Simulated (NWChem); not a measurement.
# AuF (SMILES [F][Au]) at PBE0/def2-SVP (core potential)

What is the electronic atomisation energy of AuF at PBE0/def2-SVP (core potential)? 

The results are computed with NWChem 7.3.0.

3 further runs of the same task are left out: 3 that didn't finish.

**1. The structure to begin with**

AuF: 2 atoms, total charge 0, spin state singlet. SMILES: `[F][Au]`. The shape is that of a PBE0-D4/def2-TZVP optimisation.

Bond lengths: F1–Au2 1.939 Å.

**2. The energy at PBE0/def2-SVP (core potential)**

calc.nw reads:

```
start calc
title "AuF PBE0"
memory total 2200 mb
geometry units angstroms noautosym nocenter noautoz
   F        0.839700      -0.327100       0.415300
   Au      -0.810300       0.267000      -0.411300
end
basis "ao basis" spherical bse
   * library def2-SVP
end
ecp bse
   Au library def2-SVP
end
dft
   xc pbe0
   grid coarse
   convergence energy 1e-08
   iterations 100
   mulliken
   print low
end
task dft energy
```

Started as:

```console
nwchem calc.nw > calc.out
```

Standard output:

```text
[...]
 d= 0,ls=0.0,diis     1   -235.2813019623 -2.82D+02  3.84D-02  4.65D-01     0.4
[...]
 d= 0,ls=0.0,diis     8   -235.3450663218 -7.53D-09  9.40D-06  3.83D-07     1.9
         Total DFT energy =     -235.345066321772
      One electron energy =     -471.451059349970
           Coulomb energy =      212.628903551991
    Exchange-Corr. energy =      -23.197139266790
 Nuclear repulsion energy =       46.674228742996
[...]
      Total Density - Mulliken Population Analysis
     ---------------------------------------------
    Atom       Charge   Shell Charges
 -----------   ------   -------------------------------------------------------
    1 F    9     9.40   1.99  1.13  0.85  3.28  2.15  0.00
    2 Au  19    18.60   0.07 -0.47  1.84  0.57  0.57  0.13  5.61  0.43  0.10  8.46  1.29  0.01
[...]
```

Run time: 2.5 s. Hardware: 1 thread of Intel Xeon Platinum 8488C (Sapphire Rapids), shared host; peak memory 0.1 GiB.

**3. The Au atom at the same level**

run.nw reads:

```
start run
title "Au energy"
memory total 2200 mb
geometry units angstrom noautosym nocenter noautoz
 Au    0.000000    0.000000    0.000000
end
basis spherical bse
 * library def2-SVP
end
ecp bse
 Au library def2-SVP
end
dft
 xc pbe0
 mult 2
 grid coarse
 convergence energy 1e-08
 iterations 100
 mulliken
 noprint "final vectors analysis"
end
task dft
```

Run the same way, it converges to -135.69676 Eh (log not shown).

**4. The F atom**

a.nw reads:

```
start a
memory stack 880 mb heap 220 mb global 1100 mb
geometry units angstrom noautosym nocenter noautoz
F      0.000000     0.000000     0.000000
end
basis "ao basis" spherical bse
* library def2-SVP
end
dft
xc pbe0
mult 2
grid coarse
convergence energy 1e-08
maxiter 100
mulliken
print low
end
task dft energy
```

Run the same way, it converges to -99.54906 Eh (log not shown).

**5. Summary of results**

Level: PBE0/def2-SVP (core potential).

| quantity | value |
| --- | --- |
| molecule: total energy | -235.34507 Eh |
| Au atom: total energy | -135.69676 Eh |
| Au atom: ⟨S²⟩ | 0.751 |
| F atom: total energy | -99.54906 Eh |
| F atom: ⟨S²⟩ | 0.751 |
| electronic atomisation energy | 2.701 eV |

Taking the molecule apart into free atoms costs 2.70 eV (261 kJ/mol), before zero-point energy and without spin-orbit coupling.
